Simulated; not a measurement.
# Gd2CBr2: the cost of one run

Method: DFT PBE+U+D3(BJ), scalar-relativistic, plane waves, PAW.

## Step 1: Starting point

Symmetry: P-3m1, No. 164, trigonal system. Conventional cell: a = 3.584 Å, b = 3.584 Å, c = 34.000 Å, α = 90.00°, β = 90.00°, γ = 120.00°. Around Gd (site symmetry 3m) lie 3 C at 2.52 Å and 3 Br at 2.92 Å. Around C (site symmetry -3m) lie 6 Gd at 2.52 Å. Br (site symmetry 3m) is surrounded by 3 Gd at 2.92 Å.

As a file:

```cif
data_structure
_symmetry_space_group_name_H-M 'P 1'
_symmetry_Int_Tables_number 1
_cell_length_a 3.5841
_cell_length_b 3.5841
_cell_length_c 34.0000
_cell_angle_alpha 90.000
_cell_angle_beta 90.000
_cell_angle_gamma 120.000
_cell_volume 378.24
loop_
_atom_site_label
_atom_site_type_symbol
_atom_site_fract_x
_atom_site_fract_y
_atom_site_fract_z
_atom_site_occupancy
Gd1 Gd 0.33333 0.66667 0.54251 1
Gd2 Gd 0.66667 0.33333 0.45749 1
C1 C 0.00000 0.00000 0.50000 1
Br1 Br 0.66667 0.33333 0.60330 1
Br2 Br 0.33333 0.66667 0.39670 1
```

## Step 2: Probe: one point at the start

The sheet is isolated along c: the input cuts the Coulomb interaction between periodic copies.

Contents of input.yaml:

```yaml
crystal:
  lattice:
    - [3.58408, 0.0, 0.0]
    - [-1.79204, 3.1039043292, 0.0]
    - [0.0, 0.0, 34.0]
  atoms:
    - { symbol: Gd, position: [0.3333333333, 0.6666666667, 0.5425068641], spin: 7.0 }
    - { symbol: Gd, position: [0.6666666667, 0.3333333333, 0.4574931359], spin: 7.0 }
    - { symbol: C, position: [0.0, 0.0, 0.5] }
    - { symbol: Br, position: [0.6666666667, 0.3333333333, 0.6033016189] }
    - { symbol: Br, position: [0.3333333333, 0.6666666667, 0.3966983811] }
  periodic: [true, true, false]
basis:
  ecutwfc: 420
kpoints:
  mp_grid: { grid: [6, 6, 1] }
hamiltonian:
  xc: pbe
  dispersion: d3bj
  hubbard: { sites: [{ species: Gd, l: f, u_eff: 6.0 }] }
scf:
  occupations: { method: gaussian, width: 0.1 }
output:
  forces: true
  stress: true
  eigenvalues: true
  hubbard: { sites: [{ species: Gd, l: f }] }
  populations: true
magnetization:
  spin_polarized: true
```

Run with:

```sh
dft run input.yaml --threads 8 --pin off --max-ram 14336MiB --backend cpu --events-out ev --progress --plain --runs-dir out
```

What time and memory should one allow on 8 threads of Arm Neoverse N1, shared host?

About 13 s, with a peak of 1.2 GiB.
